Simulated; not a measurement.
# Pt: one candidate structure, part 2 of 2

Aim: relax Pt from this start, F type (C2/c, No. 15), and see where it ends.

DFT PBE, scalar-relativistic, plane waves, PAW.

## Step 4: Relaxing cell and atoms

The input, input.yaml:

```yaml
crystal:
  lattice:
    - [2.4138960718, -1.3914708741, 0.0]
    - [2.4138960718, 1.3914708741, 0.0]
    - [-1.6281472055, 0.0, 2.3167149171]
  atoms:
    - { symbol: Pt, position: [0.0, 0.0, 0.5] }
basis:
  ecutwfc: 420
kpoints:
  mp_grid: { grid: [24, 24, 24] }
hamiltonian:
  xc: pbe
scf:
  occupations: { method: gaussian, width: 0.1 }
output:
  forces: true
  stress: true
  eigenvalues: true
relax:
  adjacent_minimum: "off"
  f_tol: 0.01
  max_steps: 80
  cell: { stress_tol: 0.05 }
```

Log:

```text
Warning: RAYON_NUM_THREADS=1 ignored (pool sized by the plan → 1); use --threads N
Engine: dft, x86_64-unknown-linux-gnu
Pseudopotentials: kind: paw
Pseudopotential: Pt, paw, valence charge 18, recommended cutoff 420 eV (normal), Pt.paw
Functional definition: PBE
  parameter kappa = 0.804
  parameter beta = 0.06672455060314922
  exchange = pbe_x(kappa = kappa, mu = beta*pi^2/3)
  correlation = pbe_c(beta = beta)
Crystal: 1 atoms, lattice volume = 15.563 Å³
Basis set: ecut = 420 eV, 317 PW (Γ), exchange–correlation on 40×40×40 points (8 copies of the dense FFT grid, shifted against one another)
Bands: 13, of which v1, the nominal top of the filled ones, is band 9 counted from 1 (8 counted from 0)
Symmetry: 4 space group operations
Space group: C2/m (ITA 12), of the structure as read, at distance tolerance 2.5e-5 Å
k-points: 3614 of 13824
Non-local potential: Pt, projectors of the file, l = 0: 3, l = 1: 2, l = 2: 2, l = 3: 1
PAW form: soft (Blöchl's): semilocal exchange-correlation on the pseudo side does not see the compensation charge
PAW one-centre angular grid: Pt, 590 points (default); XC on 64 Gauss nodes
Initial density: superposition of atomic densities (neutral atoms: chi_scale 0, normalization atom), corrected by the library's trained network
Initial wavefunctions: pseudopotential atomic-orbital guess
Functional: x = pbe(κ = 0.804, μ = 0.2195149727645171), c = pbe(β = 0.06672455060314922)
SCF iter   1: F=—  HF=-12523.016754 eV  |F-HF|=—  |Δ(HF+E_count)|=         —  Δρ=3.77e-3  dr2=3.99e-4  ethr=1.77e-3  ⟨swp⟩=5.0  Hψ=256977  notcnv=0
preconditioner: auto → none  [metal: Δε(μ)=0.000 eV  Ē_g=13.861 eV  σ=0.100 eV  W_gap=0.00  n_scr=8 (ndim 8)  ℏωp=29.8 eV  f_vac=0.000  D(μ)=2.16/eV (n_scr^D=26)  sad-step TF]
SCF iter   2: F=—  HF=-12523.017127 eV  |F-HF|=—  |Δ(HF+E_count)|=   3.73e-4  Δρ=2.02e-3  dr2=1.21e-4  ethr=2.22e-6  ⟨swp⟩=2.1  Hψ=92543  notcnv=0
SCF iter   3: F=—  HF=-12523.017293 eV  |F-HF|=—  |Δ(HF+E_count)|=   1.66e-4  Δρ=2.95e-4  dr2=1.25e-5  ethr=6.71e-7  ⟨swp⟩=2.0  Hψ=65070  notcnv=0
SCF iter   4: F=—  HF=-12523.017288 eV  |F-HF|=—  |Δ(HF+E_count)|=   5.68e-6  Δρ=8.70e-5  dr2=2.57e-7  ethr=6.95e-8  ⟨swp⟩=2.1  Hψ=64462  notcnv=0
iter 5 did not close the SCF: its close was put off for the readings that it lacked (scf_convergence_deferred on its scf_iter line)
SCF iter   5: F=-12523.017288 eV  HF=-12523.017288 eV  |F-HF|=1.18e-8  |Δ(HF+E_count)|=   4.72e-7  Δρ=1.67e-5  dr2=1.12e-8  ethr=1.43e-9  ⟨swp⟩=2.6  Hψ=81224  notcnv=0
SCF iter   6: F=-12523.017288 eV  HF=-12523.017288 eV  |F-HF|=2.49e-10  |Δ(HF+E_count)|=   1.37e-8  Δρ=2.25e-6  dr2=4.86e-10  ethr=6.21e-11  ⟨swp⟩=1.8  Hψ=152829  notcnv=0
SCF 1 converged in 6 iterations: F = -12523.017288 eV  dr2 = 4.86e-10
relax step   1: F+E_penalty+E_count = -12523.01728806 eV  Δ(F+E_penalty+E_count) = +0.000e0 eV  max|allowed force component| = 0.000e0 eV/Å  Δτ_max = 0.0000 Å  P = +1.388 GPa  Ω = 15.563 Å³  (6 SCF iters, dr2 threshold 1.00e-7 eV, accepted)
Crystal: 1 atoms, lattice volume = 15.794 Å³
Basis set: ecut = 420 eV, 331 PW (Γ), exchange–correlation on 40×40×40 points (8 copies of the dense FFT grid, shifted against one another)
Initial density: handed on by an earlier stage of this run
Initial wavefunctions: those handed on with the density
iter 1 solved again at ethr=3.85e-6 eV; its pass at ethr=3.10e-3 eV (dr2=6.93e-4 eV) is discarded
SCF iter   1: F=—  HF=-12523.017992 eV  |F-HF|=—  |Δ(HF+E_count)|=         —  Δρ=3.81e-3  dr2=7.35e-4  ethr=3.85e-6  ⟨swp⟩=2.1  Hψ=315927  notcnv=0
preconditioner: auto → none  [metal: Δε(μ)=0.000 eV  Ē_g=13.711 eV  σ=0.100 eV  W_gap=0.00  n_scr=8 (ndim 8)  ℏωp=29.5 eV  f_vac=0.000  D(μ)=2.28/eV (n_scr^D=26)]
SCF iter   2: F=—  HF=-12523.017810 eV  |F-HF|=—  |Δ(HF+E_count)|=   1.82e-4  Δρ=1.16e-3  dr2=4.33e-5  ethr=3.85e-6  ⟨swp⟩=2.0  Hψ=75797  notcnv=0
SCF iter   3: F=—  HF=-12523.017810 eV  |F-HF|=—  |Δ(HF+E_count)|=   4.75e-7  Δρ=4.13e-4  dr2=6.33e-6  ethr=2.41e-7  ⟨swp⟩=1.2  Hψ=51382  notcnv=0
SCF iter   4: F=—  HF=-12523.017811 eV  |F-HF|=—  |Δ(HF+E_count)|=   7.13e-7  Δρ=9.06e-5  dr2=6.68e-7  ethr=3.52e-8  ⟨swp⟩=2.6  Hψ=67190  notcnv=0
SCF iter   5: F=-12523.017811 eV  HF=-12523.017811 eV  |F-HF|=4.23e-9  |Δ(HF+E_count)|=   1.14e-7  Δρ=1.33e-5  dr2=6.60e-9  ethr=5.56e-10  ⟨swp⟩=5.0  Hψ=217735  notcnv=0
SCF 2 converged in 5 iterations: F = -12523.017811 eV  dr2 = 6.60e-9
relax step   2: F+E_penalty+E_count = -12523.01781058 eV  Δ(F+E_penalty+E_count) = -5.225e-4 eV  max|allowed force component| = 0.000e0 eV/Å  Δτ_max = 0.0000 Å  P = -2.310 GPa  Ω = 15.794 Å³  energy of the carried Pulay correction = -1.068e-4 eV  (5 SCF iters, dr2 threshold 1.00e-7 eV, accepted)
Crystal: 1 atoms, lattice volume = 15.673 Å³
Basis set: ecut = 420 eV, 321 PW (Γ), exchange–correlation on 40×40×40 points (8 copies of the dense FFT grid, shifted against one another)
iter 1 solved again at ethr=1.93e-7 eV; its pass at ethr=3.10e-3 eV (dr2=3.47e-5 eV) is discarded
SCF iter   1: F=—  HF=-12523.018962 eV  |F-HF|=—  |Δ(HF+E_count)|=         —  Δρ=5.93e-4  dr2=3.69e-5  ethr=1.93e-7  ⟨swp⟩=2.0  Hψ=308841  notcnv=0
preconditioner: auto → none  [metal: Δε(μ)=0.000 eV  Ē_g=13.790 eV  σ=0.100 eV  W_gap=0.00  n_scr=8 (ndim 8)  ℏωp=29.7 eV  f_vac=0.000  D(μ)=2.25/eV (n_scr^D=26)]
SCF iter   2: F=—  HF=-12523.018954 eV  |F-HF|=—  |Δ(HF+E_count)|=   7.65e-6  Δρ=2.71e-4  dr2=3.83e-6  ethr=1.93e-7  ⟨swp⟩=2.0  Hψ=64792  notcnv=0
SCF iter   3: F=—  HF=-12523.018954 eV  |F-HF|=—  |Δ(HF+E_count)|=   2.07e-7  Δρ=1.09e-4  dr2=6.83e-7  ethr=2.13e-8  ⟨swp⟩=2.2  Hψ=80643  notcnv=0
SCF iter   4: F=-12523.018954 eV  HF=-12523.018954 eV  |F-HF|=8.26e-10  |Δ(HF+E_count)|=   8.91e-8  Δρ=8.92e-6  dr2=3.79e-9  ethr=5.56e-10  ⟨swp⟩=2.9  Hψ=164021  notcnv=0
SCF 3 converged in 4 iterations: F = -12523.018954 eV  dr2 = 3.79e-9
relax step   3: F+E_penalty+E_count = -12523.01895409 eV  Δ(F+E_penalty+E_count) = -1.144e-3 eV  max|allowed force component| = 0.000e0 eV/Å  Δτ_max = 0.0000 Å  P = -0.470 GPa  Ω = 15.673 Å³  energy of the carried Pulay correction = -5.304e-5 eV  (4 SCF iters, dr2 threshold 1.00e-7 eV, accepted)
Crystal: 1 atoms, lattice volume = 15.643 Å³
Basis set: ecut = 420 eV, 327 PW (Γ), exchange–correlation on 40×40×40 points (8 copies of the dense FFT grid, shifted against one another)
iter 1 solved again at ethr=1.47e-6 eV; its pass at ethr=3.10e-3 eV (dr2=2.64e-4 eV) is discarded
SCF iter   1: F=—  HF=-12523.019177 eV  |F-HF|=—  |Δ(HF+E_count)|=         —  Δρ=1.66e-3  dr2=1.23e-4  ethr=1.47e-6  ⟨swp⟩=2.1  Hψ=306674  notcnv=0
preconditioner: auto → none  [metal: Δε(μ)=0.000 eV  Ē_g=13.809 eV  σ=0.100 eV  W_gap=0.00  n_scr=8 (ndim 8)  ℏωp=29.7 eV  f_vac=0.000  D(μ)=2.25/eV (n_scr^D=26)]
SCF iter   2: F=—  HF=-12523.019146 eV  |F-HF|=—  |Δ(HF+E_count)|=   3.13e-5  Δρ=5.02e-4  dr2=6.84e-6  ethr=6.83e-7  ⟨swp⟩=2.0  Hψ=75002  notcnv=0
SCF iter   3: F=—  HF=-12523.019143 eV  |F-HF|=—  |Δ(HF+E_count)|=   2.49e-6  Δρ=1.65e-4  dr2=7.63e-7  ethr=3.80e-8  ⟨swp⟩=1.0  Hψ=47057  notcnv=0
SCF iter   4: F=-12523.019143 eV  HF=-12523.019143 eV  |F-HF|=5.15e-8  |Δ(HF+E_count)|=   1.05e-7  Δρ=2.37e-5  dr2=6.99e-8  ethr=5.56e-10  ⟨swp⟩=4.9  Hψ=199528  notcnv=0
the search or the solves at the SCF's close seem to have found levels that the self-consistency loop had missed (the run counts 1). By its estimate they hold under 1e-12 electrons; where the run keeps them, the occupations were computed again with them
SCF 4 converged in 4 iterations: F = -12523.019143 eV  dr2 = 6.99e-8
relax step   4: F+E_penalty+E_count = -12523.01914314 eV  Δ(F+E_penalty+E_count) = -1.890e-4 eV  max|allowed force component| = 0.000e0 eV/Å  Δτ_max = 0.0000 Å  P = -0.002 GPa  Ω = 15.643 Å³  energy of the carried Pulay correction = -4.090e-5 eV  (4 SCF iters, dr2 threshold 1.00e-7 eV, accepted)
Initial wavefunctions: pseudopotential atomic-orbital guess (no wavefunctions were taken with the density)
iter 1 solved again at ethr=1.98e-8 eV; its pass at ethr=3.10e-3 eV (dr2=3.56e-6 eV) is discarded
SCF iter   1: F=—  HF=-12523.019174 eV  |F-HF|=—  |Δ(HF+E_count)|=         —  Δρ=7.39e-5  dr2=1.11e-7  ethr=1.98e-8  ⟨swp⟩=2.8  Hψ=374965  notcnv=0
preconditioner: auto → none  [metal: Δε(μ)=0.000 eV  Ē_g=13.810 eV  σ=0.100 eV  W_gap=0.00  n_scr=8 (ndim 8)  ℏωp=29.7 eV  f_vac=0.000  D(μ)=2.25/eV (n_scr^D=26)]
SCF iter   2: F=—  HF=-12523.019175 eV  |F-HF|=—  |Δ(HF+E_count)|=   8.98e-7  Δρ=3.33e-5  dr2=9.58e-9  ethr=6.19e-10  ⟨swp⟩=2.3  Hψ=68740  notcnv=0
SCF iter   3: F=—  HF=-12523.019175 eV  |F-HF|=—  |Δ(HF+E_count)|=   2.71e-7  Δρ=1.67e-5  dr2=1.79e-9  ethr=5.32e-11  ⟨swp⟩=2.7  Hψ=79590  notcnv=0
SCF iter   4: F=—  HF=-12523.019175 eV  |F-HF|=—  |Δ(HF+E_count)|=   9.32e-8  Δρ=2.08e-6  dr2=5.91e-11  ethr=9.97e-12  ⟨swp⟩=2.4  Hψ=62269  notcnv=0
SCF iter   5: F=-12523.019175 eV  HF=-12523.019175 eV  |F-HF|=3.27e-11  |Δ(HF+E_count)|=   1.38e-9  Δρ=3.92e-7  dr2=3.10e-12  ethr=1.00e-12  ⟨swp⟩=5.0  Hψ=179066  notcnv=0
SCF 5 converged in 5 iterations: F = -12523.019175 eV  dr2 = 3.10e-12
relax step   5: F+E_penalty+E_count = -12523.01917528 eV  Δ(F+E_penalty+E_count) = -3.214e-5 eV  max|allowed force component| = 0.000e0 eV/Å  Δτ_max = 0.0000 Å  P = -0.004 GPa  Ω = 15.643 Å³  stress off target by 2.63e-2 GPa  SCF on the basis re-selected at this cell (its energy is not comparable with the rows above)  (5 SCF iters)
basis re-selected at this cell: Δ(F+E_penalty+E_count) = -3.214e-5 eV, ΔP = -0.002 GPa vs the last step (what re-selecting the basis moved, of the pressure what is left beyond the Pulay correction that the steps carried, after the strain that the cell walked since its last selection, with what the two solves' SCF thresholds leave and, on support functions, any second-order correction that the steps lacked; it is no measure of the basis error at this ecutwfc). This SCF's stress stands 2.63e-2 GPa from its target on what of the cell is left free (relax.cell.stress_tol is 5.00e-2 GPa) and its largest allowed force component is 0.00e0 eV/Å (relax.f_tol is 1.00e-2 eV/Å): within both
SCF converged after 5 iterations
Free energy (F): -12523.019175 eV
Harris-Foulkes:  -12523.019175 eV  (|F-HF|=3.27e-11)
Internal energy: -12523.007940 eV  (E = F + TS)
E sigma→0 (E₀):  -12523.013558 eV
Entropy (-TS):   -0.011235 eV (-11.235 meV/atom)
Fermi energy:    22.276095 eV
--- Per-component energies (eV) ---
  E_band       = -145.337578
  E_kinetic    = 637.002976
  E_local      = -1509.372499  (includes V_loc(G=0)·N_el)
  E_nonlocal   = 199.799293
  E_hartree    = 559.059138
  E_xc         = -261.602145
  E_vxc        = -302.603182  (∫ρ·V_xc dr)
  E_paw        = -9453.891909  (= ΣΔE_a)
  E_vpaw       = -288.282637  (= ΣTr[D̂ρ^β])
  E_aug_tail   = 0.000203  (compensation charges beyond the density's cutoff)
  E_ewald      = -2694.002997
  E_smearing   = -0.011235  (= −TS)
  E_closure    = 0.000000  (closes the sum)
  Σ components = -12523.019175   (vs F -12523.019175, Δ=0.00e0)
--- Forces (eV/Å), atoms counted from 1 ---
  atom   1  Pt     0.00000000     0.00000000     0.00000000
  max |Σ_I F_I| component: 0.00e0 eV/Å
--- Stress (GPa, compression-positive) ---
       -0.025728       0.000000      -0.005088
        0.000000      -0.006671       0.000000
       -0.005088       0.000000       0.020898
  P = ⅓ Tr σ = -0.0038 GPa (-0.038 kbar)
--- Band table (eV; the first three rows and the last of 3614) ---
  k-point 0: bands = ["-76.0893", "-30.1056", "-30.1053", "-30.1052", "12.4583", "18.7016", "18.7039", "18.7064", "20.7378", "20.7403", "36.9942", "41.7280", "41.7334"]
  k-point 1: bands = ["-76.0889", "-30.1128", "-30.1063", "-30.1062", "12.5264", "18.6764", "18.7289", "18.7311", "20.7227", "20.7252", "37.0971", "41.3450", "41.8285"]
  k-point 2: bands = ["-76.0875", "-30.1338", "-30.1093", "-30.1093", "12.7274", "18.5937", "18.8047", "18.8069", "20.6844", "20.6867", "37.3896", "40.4217", "42.1238"]
  k-point 3613: bands = ["-76.0616", "-30.5175", "-30.1663", "-30.1657", "15.3180", "18.6449", "18.6469", "21.9427", "22.3164", "22.3195", "27.8566", "36.5552", "40.9887"]
--- Relaxed structure (4 steps of the walk, 4 accepted, 1 SCFs on fresh bases) ---
  F+E_penalty+E_count = -12523.01917528 eV   max|allowed force component| = 0.000e0 eV/Å   (the final SCF, on the basis selected at the relaxed cell)
  cell:  # Å, volume = 15.6432 Å³
    - [2.43160630299476, -1.4036281158765511, 0.010159896392963169]
    - [2.43160630299476, 1.4036281158765511, 0.010159896392963176]
    - [-1.6303416992732092, 7.076419970678e-18, 2.284845554756937]
  atoms:
    - { symbol: Pt, position: [-2.7755575615628914e-17, -2.7755575615628914e-17, 0.5] }
```

Wall time 2.1 min (1 thread of an x86-64 CPU, shared host); peak memory 1.2 GiB.

Relaxation path:

| step | energy from step 1 (eV/cell) | largest force component (eV/Å) | pressure (GPa) | volume (Å³) |
| --- | --- | --- | --- | --- |
| 1 | 0.0000 | 0.0000 | 1.39 | 15.56 |
| 2 | -0.0005 | 0.0000 | -2.31 | 15.79 |
| 3 | -0.0017 | 0.0000 | -0.47 | 15.67 |
| 4 | -0.0019 | 0.0000 | 0.00 | 15.64 |
| 5 | -0.0019 | 0.0000 | 0.00 | 15.64 |

Step 1 is the start. Step 5 repeats the geometry before it on a plane-wave basis chosen anew for that cell, so its energy need not be comparable with the rows above.

Lengths and angles in the start's conventional setting:

|  | before | after | change |
| --- | --- | --- | --- |
| a (Å) | 4.828 | 4.863 | +0.7 % |
| b (Å) | 2.783 | 2.807 | +0.9 % |
| c (Å) | 2.832 | 2.807 | -0.9 % |
| β (°) | 125.10 | 125.27 | +0.1 % |
| volume (Å³/atom) | 15.56 | 15.64 | +0.5 % |
| shortest distance (Å) | 2.783 | 2.807 | +0.9 % |
| space group (0.01 Å) | C2/m | Fm-3m | changed |

## Step 5: Results

This closing draws on all 2 parts. Changes of volume or cell count from the first structure of part 1.

| quantity | value |
| --- | --- |
| cell (conventional) | a = 3.970 Å, b = 3.970 Å, c = 3.970 Å, α = 90.00°, β = 90.00°, γ = 90.00° |
| space group | Fm-3m (No. 225) |
| volume | 15.64 Å³/atom |
| gap on the mesh | none (metal) |

What this shows: The structure ended in another space group than at the start: C2/c to Fm-3m. The runs treat Pt without spin-orbit coupling. Where forces pass 15 eV/Å atoms stand far too close, the PAW spheres overlap strongly and those numbers are rough.
